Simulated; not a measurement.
# 96-atom supercell of wurtzite GaAs

Aim: the perfect cell at several levels of theory (PBEsol, HSE06 and r²SCAN), as the reference that defects and stacks are counted from.

Program: an electronic-structure code, PAW, plane waves. These are calculated values, not measurements.

## Step 1: The system as built

96 atoms (48 Ga, 48 As); a = 11.967 Å, b = 13.818 Å, c = 13.141 Å, α = 90.00°, β = 90.00°, γ = 90.00°.

The runs, in order: (2) PBEsol cell relaxation at the single k point (¼, ¼, ¼), on 1 × NVIDIA H100 80GB HBM3 with 11 threads of AMD EPYC 7R13; (3) HSE06 single point at the Γ point alone, on 1 × NVIDIA H100 80GB HBM3 with 11 threads of AMD EPYC 7R13; (4) r²SCAN single point at the Γ point alone, on 1 × NVIDIA H100 80GB HBM3 with 11 threads of AMD EPYC 7R13.

## Step 2: Relaxing cell and atoms with PBEsol

The input, in.yaml:

```yaml
crystal:
  lattice:
    - [11.966775, 0.000000, 0.000000]
    - [-0.000002, 13.818044, 0.000000]
    - [0.000000, 0.000000, 13.140954]
  atoms:
    - { symbol: Ga, position: [0.000000, 0.166667, 0.000235] }
    - { symbol: Ga, position: [0.000000, 0.166667, 0.500235] }
    - { symbol: Ga, position: [0.333333, 0.166667, 0.000235] }
    - { symbol: Ga, position: [0.333333, 0.166667, 0.500235] }
    - { symbol: Ga, position: [0.166667, 0.416667, 0.000235] }
    - { symbol: Ga, position: [0.166667, 0.416667, 0.500235] }
    - { symbol: Ga, position: [0.000000, 0.666667, 0.000235] }
    - { symbol: Ga, position: [0.000000, 0.666667, 0.500235] }
    - { symbol: Ga, position: [0.666667, 0.166667, 0.000235] }
    - { symbol: Ga, position: [0.666667, 0.166667, 0.500235] }
    - { symbol: Ga, position: [0.500000, 0.416667, 0.000235] }
    - { symbol: Ga, position: [0.500000, 0.416667, 0.500235] }
    - { symbol: Ga, position: [0.333333, 0.666667, 0.000235] }
    - { symbol: Ga, position: [0.333333, 0.666667, 0.500235] }
    - { symbol: Ga, position: [0.166667, 0.916667, 0.000235] }
    - { symbol: Ga, position: [0.166667, 0.916667, 0.500235] }
    - { symbol: Ga, position: [0.833333, 0.416667, 0.000235] }
    - { symbol: Ga, position: [0.833333, 0.416667, 0.500235] }
    - { symbol: Ga, position: [0.666667, 0.666667, 0.000235] }
    - { symbol: Ga, position: [0.666667, 0.666667, 0.500235] }
    - { symbol: Ga, position: [0.500000, 0.916667, 0.000235] }
    - { symbol: Ga, position: [0.500000, 0.916667, 0.500235] }
    - { symbol: Ga, position: [0.833333, 0.916667, 0.000235] }
    - { symbol: Ga, position: [0.833333, 0.916667, 0.500235] }
    - { symbol: Ga, position: [0.166667, 0.083333, 0.250235] }
    - { symbol: Ga, position: [0.166667, 0.083333, 0.750235] }
    - { symbol: Ga, position: [0.000000, 0.333333, 0.250235] }
    - { symbol: Ga, position: [0.000000, 0.333333, 0.750235] }
    - { symbol: Ga, position: [0.500000, 0.083333, 0.250235] }
    - { symbol: Ga, position: [0.500000, 0.083333, 0.750235] }
    - { symbol: Ga, position: [0.333333, 0.333333, 0.250235] }
    - { symbol: Ga, position: [0.333333, 0.333333, 0.750235] }
    - { symbol: Ga, position: [0.166667, 0.583333, 0.250235] }
    - { symbol: Ga, position: [0.166667, 0.583333, 0.750235] }
    - { symbol: Ga, position: [0.000000, 0.833333, 0.250235] }
    - { symbol: Ga, position: [0.000000, 0.833333, 0.750235] }
    - { symbol: Ga, position: [0.833333, 0.083333, 0.250235] }
    - { symbol: Ga, position: [0.833333, 0.083333, 0.750235] }
    - { symbol: Ga, position: [0.666667, 0.333333, 0.250235] }
    - { symbol: Ga, position: [0.666667, 0.333333, 0.750235] }
    - { symbol: Ga, position: [0.500000, 0.583333, 0.250235] }
    - { symbol: Ga, position: [0.500000, 0.583333, 0.750235] }
    - { symbol: Ga, position: [0.333333, 0.833333, 0.250235] }
    - { symbol: Ga, position: [0.333333, 0.833333, 0.750235] }
    - { symbol: Ga, position: [0.833333, 0.583333, 0.250235] }
    - { symbol: Ga, position: [0.833333, 0.583333, 0.750235] }
    - { symbol: Ga, position: [0.666667, 0.833333, 0.250235] }
    - { symbol: Ga, position: [0.666667, 0.833333, 0.750235] }
    - { symbol: As, position: [0.000000, 0.166667, 0.187265] }
    - { symbol: As, position: [0.000000, 0.166667, 0.687265] }
    - { symbol: As, position: [0.333333, 0.166667, 0.187265] }
    - { symbol: As, position: [0.333333, 0.166667, 0.687265] }
    - { symbol: As, position: [0.166667, 0.416667, 0.187265] }
    - { symbol: As, position: [0.166667, 0.416667, 0.687265] }
    - { symbol: As, position: [0.000000, 0.666667, 0.187265] }
    - { symbol: As, position: [0.000000, 0.666667, 0.687265] }
    - { symbol: As, position: [0.666667, 0.166667, 0.187265] }
    - { symbol: As, position: [0.666667, 0.166667, 0.687265] }
    - { symbol: As, position: [0.500000, 0.416667, 0.187265] }
    - { symbol: As, position: [0.500000, 0.416667, 0.687265] }
    - { symbol: As, position: [0.333333, 0.666667, 0.187265] }
    - { symbol: As, position: [0.333333, 0.666667, 0.687265] }
    - { symbol: As, position: [0.166667, 0.916667, 0.187265] }
    - { symbol: As, position: [0.166667, 0.916667, 0.687265] }
    - { symbol: As, position: [0.833333, 0.416667, 0.187265] }
    - { symbol: As, position: [0.833333, 0.416667, 0.687265] }
    - { symbol: As, position: [0.666667, 0.666667, 0.187265] }
    - { symbol: As, position: [0.666667, 0.666667, 0.687265] }
    - { symbol: As, position: [0.500000, 0.916667, 0.187265] }
    - { symbol: As, position: [0.500000, 0.916667, 0.687265] }
    - { symbol: As, position: [0.833333, 0.916667, 0.187265] }
    - { symbol: As, position: [0.833333, 0.916667, 0.687265] }
    - { symbol: As, position: [0.166667, 0.083333, 0.437265] }
    - { symbol: As, position: [0.166667, 0.083333, 0.937265] }
    - { symbol: As, position: [0.000000, 0.333333, 0.437265] }
    - { symbol: As, position: [0.000000, 0.333333, 0.937265] }
    - { symbol: As, position: [0.500000, 0.083333, 0.437265] }
    - { symbol: As, position: [0.500000, 0.083333, 0.937265] }
    - { symbol: As, position: [0.333333, 0.333333, 0.437265] }
    - { symbol: As, position: [0.333333, 0.333333, 0.937265] }
    - { symbol: As, position: [0.166667, 0.583333, 0.437265] }
    - { symbol: As, position: [0.166667, 0.583333, 0.937265] }
    - { symbol: As, position: [0.000000, 0.833333, 0.437265] }
    - { symbol: As, position: [0.000000, 0.833333, 0.937265] }
    - { symbol: As, position: [0.833333, 0.083333, 0.437265] }
    - { symbol: As, position: [0.833333, 0.083333, 0.937265] }
    - { symbol: As, position: [0.666667, 0.333333, 0.437265] }
    - { symbol: As, position: [0.666667, 0.333333, 0.937265] }
    - { symbol: As, position: [0.500000, 0.583333, 0.437265] }
    - { symbol: As, position: [0.500000, 0.583333, 0.937265] }
    - { symbol: As, position: [0.333333, 0.833333, 0.437265] }
    - { symbol: As, position: [0.333333, 0.833333, 0.937265] }
    - { symbol: As, position: [0.833333, 0.583333, 0.437265] }
    - { symbol: As, position: [0.833333, 0.583333, 0.937265] }
    - { symbol: As, position: [0.666667, 0.833333, 0.437265] }
    - { symbol: As, position: [0.666667, 0.833333, 0.937265] }
  symmetry: { detect: false }
kpoints:
  mp_grid: { grid: [1, 1, 1], shift: [0.25, 0.25, 0.25] }
hamiltonian:
  xc: pbesol
scf:
  occupations: { method: fermi_dirac, width: 0.01 }
relax:
  f_tol: 0.03
  max_steps: 80
  escape_saddle: false
  adjacent_minimum: "off"
  cell: { fix: [alpha, beta, gamma] }
output:
  forces: true
  eigenvalues: true
  populations: true
  write_density: true
  write_potential: true
  elf: true
  volumetric_format: npy
```

Launch:

```
> dft run in.yaml --threads 11 --pin off --max-ram 112100MiB --runs-dir r --events-out ev --progress --plain --backend cuda --devices 0, --max-vram 75GiB
```

Standard output:

```text
Pseudopotentials: kind: paw
Functional definition: PBEsol
  exchange = pbesol_x
  correlation = pbesol_c
Crystal: 96 atoms, lattice volume = 2172.954 Å³
Basis set: ecut = 420 eV, 42415 PW (Γ), exchange–correlation on 160×192×180 points (8 copies of the dense FFT grid, shifted against one another)
Bands: 807, of which v1, the nominal top of the filled ones, is band 672 counted from 1 (671 counted from 0)
Symmetry: 1 space group operations
k-points: 1
Non-local potential: Ga, projectors of the file, l = 0: 2, l = 1: 2, l = 2: 3, l = 3: 1
Non-local potential: As, projectors of the file, l = 0: 2, l = 1: 2, l = 2: 3, l = 3: 1
PAW form: soft (Blöchl's): semilocal exchange-correlation on the pseudo side does not see the compensation charge
PAW frozen core: Ga, regenerated for the run's functional, and the local potential with it (the file was generated under x = pbe(κ = 0.804, μ = 0.2195149727645171), c = pbe(β = 0.06672455060314922))
PAW frozen core: As, regenerated for the run's functional, and the local potential with it (the file was generated under x = pbe(κ = 0.804, μ = 0.2195149727645171), c = pbe(β = 0.06672455060314922))
PAW one-centre angular grid: Ga, 590 points (default); XC on 64 Gauss nodes
PAW one-centre angular grid: As, 590 points (default); XC on 64 Gauss nodes
Initial density: superposition of atomic densities (neutral atoms: chi_scale 0, normalization atom), corrected by the library's trained network
Initial wavefunctions: pseudopotential atomic-orbital guess
Functional: x = pbesol(κ = 0.804, μ = 0.12345679012345678), c = pbesol(β = 0.046)
SCF iter   1: F=—  HF=-410728.604612 eV  |F-HF|=—  |Δ(HF+E_count)|=         —  Δρ=3.22e-3  dr2=3.44e-1  ethr=1.77e-3  ⟨swp⟩=6.0  Hψ=2910  notcnv=0
preconditioner: auto → Resta (q_TF=auto, 2.518 Å⁻¹)  ε∞=3.7  [insulator: Δε(μ)=1.220 eV  Ē_g=14.372 eV  σ=0.010 eV  W_gap=1.00  n_scr=572 (ndim 8)  ℏωp=23.4 eV  f_vac=0.083  D(μ)=0.00/eV (n_scr^D=0)  ε∞_Penn≈3.7]
SCF iter   2: F=—  HF=-410728.450907 eV  |F-HF|=—  |Δ(HF+E_count)|=   1.54e-1  Δρ=1.56e-3  dr2=8.15e-2  ethr=2.56e-5  ⟨swp⟩=3.0  Hψ=1606  notcnv=0  defer=130
SCF iter   3: F=—  HF=-410728.442374 eV  |F-HF|=—  |Δ(HF+E_count)|=   8.53e-3  Δρ=5.04e-4  dr2=9.52e-3  ethr=6.06e-6  ⟨swp⟩=2.0  Hψ=874  notcnv=0  defer=130
SCF iter   4: F=—  HF=-410728.446967 eV  |F-HF|=—  |Δ(HF+E_count)|=   4.59e-3  Δρ=1.73e-4  dr2=1.13e-3  ethr=7.08e-7  ⟨swp⟩=2.0  Hψ=1114  notcnv=0  defer=130
SCF iter   5: F=—  HF=-410728.439840 eV  |F-HF|=—  |Δ(HF+E_count)|=   7.13e-3  Δρ=1.12e-4  dr2=2.03e-4  ethr=8.37e-8  ⟨swp⟩=2.0  Hψ=1109  notcnv=0  defer=130
SCF iter   6: F=—  HF=-410728.443067 eV  |F-HF|=—  |Δ(HF+E_count)|=   3.23e-3  Δρ=2.62e-5  dr2=1.30e-5  ethr=1.51e-8  ⟨swp⟩=2.0  Hψ=1109  notcnv=0  defer=130
SCF iter   7: F=—  HF=-410728.443079 eV  |F-HF|=—  |Δ(HF+E_count)|=   1.18e-5  Δρ=7.70e-6  dr2=1.16e-6  ethr=9.71e-10  ⟨swp⟩=2.0  Hψ=1349  notcnv=0  defer=130
SCF iter   8: F=-410728.443080 eV  HF=-410728.443080 eV  |F-HF|=5.24e-10  |Δ(HF+E_count)|=   1.10e-6  Δρ=2.03e-6  dr2=8.29e-8  ethr=7.44e-12  ⟨swp⟩=11.0  Hψ=6394  notcnv=0
SCF 1 converged in 8 iterations: F = -410728.443080 eV  dr2 = 8.29e-8
relax step   1: F+E_penalty+E_count = -410728.44307970 eV  Δ(F+E_penalty+E_count) = +0.000e0 eV  max|allowed force component| = 3.986e-2 eV/Å  Δτ_max = 0.0000 Å  P = +0.024 GPa  Ω = 2172.954 Å³  fix = [alpha, beta, gamma]  reactions: alpha +0.018, beta -0.044, gamma -0.102 GPa/rad  (8 SCF iters, dr2 threshold 1.00e-7 eV, accepted)
[... 13 lines left out ...]
relax step   2: F+E_penalty+E_count = -410728.44701372 eV  Δ(F+E_penalty+E_count) = -3.934e-3 eV  max|allowed force component| = 1.173e-2 eV/Å  Δτ_max = 0.0033 Å  P = -0.001 GPa  Ω = 2173.613 Å³  energy of the carried Pulay correction = -1.243e-4 eV  fix = [alpha, beta, gamma]  reactions: alpha +0.027, beta -0.038, gamma -0.039 GPa/rad  (6 SCF iters, dr2 threshold 9.93e-8 eV, accepted)
[... 11 lines left out ...]
relax step   3: F+E_penalty+E_count = -410728.44947355 eV  Δ(F+E_penalty+E_count) = -2.460e-3 eV  max|allowed force component| = 5.872e-3 eV/Å  Δτ_max = 0.0015 Å  P = -0.001 GPa  Ω = 2173.706 Å³  energy of the carried Pulay correction = -1.418e-4 eV  fix = [alpha, beta, gamma]  reactions: alpha +0.028, beta -0.037, gamma -0.025 GPa/rad  (6 SCF iters, dr2 threshold 2.41e-8 eV, accepted)
[... 9 lines left out ...]
relax step   4: F+E_penalty+E_count = -410728.44968267 eV  Δ(F+E_penalty+E_count) = -2.091e-4 eV  max|allowed force component| = 5.875e-3 eV/Å  Δτ_max = 0.0000 Å  P = -0.001 GPa  Ω = 2173.706 Å³  fix = [alpha, beta, gamma]  reactions: alpha +0.028, beta -0.037, gamma -0.025 GPa/rad  stress off target by 2.65e-3 GPa on what of the cell is left free  SCF on the basis re-selected at this cell (its en [...]
SCF converged after 5 iterations
Free energy (F): -410728.449683 eV
Harris-Foulkes:  -410728.449683 eV  (|F-HF|=1.16e-10)
Internal energy: -410728.449683 eV  (E = F + TS)
E sigma→0 (E₀):  -410728.449683 eV
Fermi energy:    8.528224 eV
--- Per-component energies (eV) ---
  E_band       = -15219.254550
  E_kinetic    = 10529.426876
  E_local      = -188610.862143  (includes V_loc(G=0)·N_el)
  E_nonlocal   = -11628.196729
  E_hartree    = 94878.858526
  E_xc         = -7066.300426
  E_vxc        = -6595.088972  (∫ρ·V_xc dr)
  E_paw        = -179654.193012  (= ΣΔE_a)
  E_vpaw       = -8672.248220  (= ΣTr[D̂ρ^β])
  E_aug_tail   = -0.005389  (compensation charges beyond the density's cutoff)
  E_ewald      = -129264.988899
  E_core_change = 87.811512  (= ΣΔE_core)
  E_smearing   = -0.000000  (= −TS)
  E_closure    = 0.000000  (closes the sum)
  Σ components = -410728.449683   (vs F -410728.449683, Δ=0.00e0)
--- Forces (eV/Å), atoms counted from 1 ---
  atom   1  Ga     0.00587059    -0.00204303    -0.00362415
  atom   2  Ga     0.00586941    -0.00204292    -0.00362470
  atom   3  Ga     0.00587278    -0.00204130    -0.00362308
  atom   4  Ga     0.00587460    -0.00204002    -0.00362265
[... 8 atoms left out ...]
  atom  13  Ga     0.00587361    -0.00204073    -0.00362364
  atom  14  Ga     0.00587343    -0.00203979    -0.00362418
[... 2 atoms left out ...]
  atom  17  Ga     0.00587348    -0.00203982    -0.00362168
  atom  18  Ga     0.00587382    -0.00204149    -0.00362304
[... 4 atoms left out ...]
  atom  23  Ga     0.00587314    -0.00204028    -0.00362261
  atom  24  Ga     0.00587365    -0.00204077    -0.00362416
[... 72 atoms left out ...]
  max |Σ_I F_I| component: 1.64e-6 eV/Å
--- Stress (GPa, compression-positive) ---
       -0.001405       0.025360       0.036513
        0.025360      -0.002651      -0.028063
        0.036513      -0.028063       0.001409
  P = ⅓ Tr σ = -0.0009 GPa (-0.009 kbar)
--- Band table (eV) ---
  k-point 0: bands = [... 660 lower levels ..., "6.8741", "6.9268", "6.9745", "7.0601", "7.0604", "7.2047", "7.3289", "7.3351", "7.4091", "7.4714", "7.6891", "7.9032", "9.1532", "9.3894", "9.4554", "9.4776", "9.5735", "9.7501", "9.7715", "9.7758", "9.8131", "9.8343", "9.9060", "9.9215", ... 123 higher levels ...]
--- Relaxed structure (3 steps of the walk, 3 accepted, 1 SCFs on fresh bases) ---
  F+E_penalty+E_count = -410728.44968267 eV   max|allowed force component| = 5.875e-3 eV/Å   (the final SCF, on the basis selected at the relaxed cell)
  cell:  # Å, volume = 2173.7059 Å³
    - [11.94868674784745, -1.7798450177689787e-9, -4.662824664931751e-111]
    - [-1.9990321095252152e-6, 13.825585425899257, 2.0209010410034224e-115]
    - [-5.120340645824255e-111, 1.9144649420324327e-115, 13.1582180255697]
  atoms:
    - { symbol: Ga, position: [0.0002569297375078932, 0.16668339602526505, 0.00027773532019359677] }
    - { symbol: Ga, position: [0.0002569298369326013, 0.16668339965160575, 0.5002777503540846] }
[... 94 atoms left out; the next input holds them all, rounded ...]
--- Löwdin populations: 96 sites ---
  site symbol       q [e]
     0     Ga     12.9538
     1     Ga     12.9538
[... 94 atoms left out ...]
  spilling = 0.001456 (of n_electrons = 1344.000000)
```

Run time: 9.2 s. Hardware: 1 × NVIDIA H100 80GB HBM3 with 11 threads of AMD EPYC 7R13, shared host; peak host memory 2.1 GiB.

The walk (solves on a freshly chosen basis count as rows, and their energies jump a little):

| accepted step | energy change (eV) | largest force component (eV/Å) | SCF cycles | pressure (GPa) |
| --- | --- | --- | --- | --- |
| 1 | 0.000 | 0.040 | 8 | 0.02 |
| 2 | -0.004 | 0.012 | 6 | 0.00 |
| 3 | -0.006 | 0.006 | 6 | 0.00 |
| 4 | -0.007 | 0.006 | 5 | 0.00 |

|  | before | after | change |
| --- | --- | --- | --- |
| a (Å) | 11.967 | 11.949 | -0.15 % |
| b (Å) | 13.818 | 13.826 | +0.05 % |
| c (Å) | 13.141 | 13.158 | +0.13 % |
| volume (Å³/atom) | 22.635 | 22.643 | +0.03 % |

Bond lengths by pair after relaxation (within a distance cut, which drops stretched bonds):

| pair | count | mean (Å) | spread (Å) | least | most |
| --- | --- | --- | --- | --- | --- |
| As–Ga | 192 | 2.450 | 0.006 | 2.444 | 2.460 |

Top filled level 7.903 eV, lowest empty level 9.153 eV: 1.25 eV apart at the single k point (¼, ¼, ¼).

Density in a lattice plane of the grid's cell (edges 13.83 and 13.16 Å, at 0.000 of the third edge), which holds Ga and As.

Values in e/Å³, 12 rows by 12 columns:
```
 0.02  0.09  0.22  0.36 18.98  0.25  0.02  0.09  0.22  0.36 18.98  0.25
 0.01  0.03  0.04  0.10  0.43  0.09  0.01  0.03  0.04  0.10  0.43  0.09
 0.01  0.14  0.91  0.39 42.57  0.17  0.01  0.14  0.91  0.39 42.57  0.17
 0.02  0.25 18.95  0.36  0.17  0.09  0.02  0.25 18.95  0.36  0.17  0.09
 0.01  0.09  0.48  0.11  0.04  0.03  0.01  0.09  0.48  0.11  0.04  0.03
 0.00  0.17 47.55  0.39  0.79  0.13  0.00  0.17 47.55  0.39  0.79  0.13
 0.02  0.09  0.22  0.36 18.98  0.25  0.02  0.09  0.22  0.36 18.98  0.25
 0.01  0.03  0.04  0.10  0.43  0.09  0.01  0.03  0.04  0.10  0.43  0.09
 0.01  0.14  0.91  0.39 42.57  0.17  0.01  0.14  0.91  0.39 42.57  0.17
 0.02  0.25 18.95  0.36  0.17  0.09  0.02  0.25 18.95  0.36  0.17  0.09
 0.01  0.09  0.48  0.11  0.04  0.03  0.01  0.09  0.48  0.11  0.04  0.03
 0.00  0.17 47.55  0.39  0.79  0.13  0.00  0.17 47.55  0.39  0.79  0.13
```
Columns run along the first of these edges and rows up along the second, over one cell in 12 and 12 even steps from the bottom left corner. Atoms in the plane (fractional): Ga at (0.17, 0.00), Ga at (0.17, 0.50), Ga at (0.67, 0.00), Ga at (0.67, 0.50), Ga at (0.33, 0.25), Ga at (0.33, 0.75), Ga at (0.83, 0.25), Ga at (0.83, 0.75), As at (0.17, 0.19), As at (0.17, 0.69), As at (0.67, 0.19), As at (0.67, 0.69), As at (0.33, 0.44), As at (0.33, 0.94), As at (0.83, 0.44), As at (0.83, 0.94).

ELF in the same plane.

Values, 12 rows by 12 columns:
```
0.02 0.18 0.24 0.69 0.20 0.55 0.02 0.18 0.24 0.69 0.20 0.55
0.01 0.03 0.04 0.24 0.54 0.27 0.01 0.03 0.04 0.24 0.54 0.27
0.02 0.49 0.59 0.54 0.22 0.24 0.02 0.49 0.59 0.54 0.22 0.24
0.02 0.55 0.16 0.69 0.23 0.18 0.02 0.55 0.16 0.69 0.23 0.18
0.01 0.28 0.55 0.25 0.05 0.03 0.01 0.28 0.55 0.25 0.05 0.03
0.01 0.24 0.35 0.54 0.61 0.49 0.01 0.24 0.35 0.54 0.61 0.49
0.02 0.18 0.24 0.69 0.20 0.55 0.02 0.18 0.24 0.69 0.20 0.55
0.01 0.03 0.04 0.24 0.54 0.27 0.01 0.03 0.04 0.24 0.54 0.27
0.02 0.49 0.59 0.54 0.22 0.24 0.02 0.49 0.59 0.54 0.22 0.24
0.02 0.55 0.16 0.69 0.23 0.18 0.02 0.55 0.16 0.69 0.23 0.18
0.01 0.28 0.55 0.25 0.05 0.03 0.01 0.28 0.55 0.25 0.05 0.03
0.01 0.24 0.35 0.54 0.61 0.49 0.01 0.24 0.35 0.54 0.61 0.49
```
Columns run along the first of these edges and rows up along the second, over one cell in 12 and 12 even steps from the bottom left corner. Atoms in the plane (fractional): Ga at (0.17, 0.00), Ga at (0.17, 0.50), Ga at (0.67, 0.00), Ga at (0.67, 0.50), Ga at (0.33, 0.25), Ga at (0.33, 0.75), Ga at (0.83, 0.25), Ga at (0.83, 0.75), As at (0.17, 0.19), As at (0.17, 0.69), As at (0.67, 0.19), As at (0.67, 0.69), As at (0.33, 0.44), As at (0.33, 0.94), As at (0.83, 0.44), As at (0.83, 0.94).

Both are smooth fields of the valence electrons: close to the nuclei they are not physical.

Outside the cores ELF peaks at 0.78 on the As–Ga line, 1.1 Å from As.

(Part 1 of 3 ends here.)
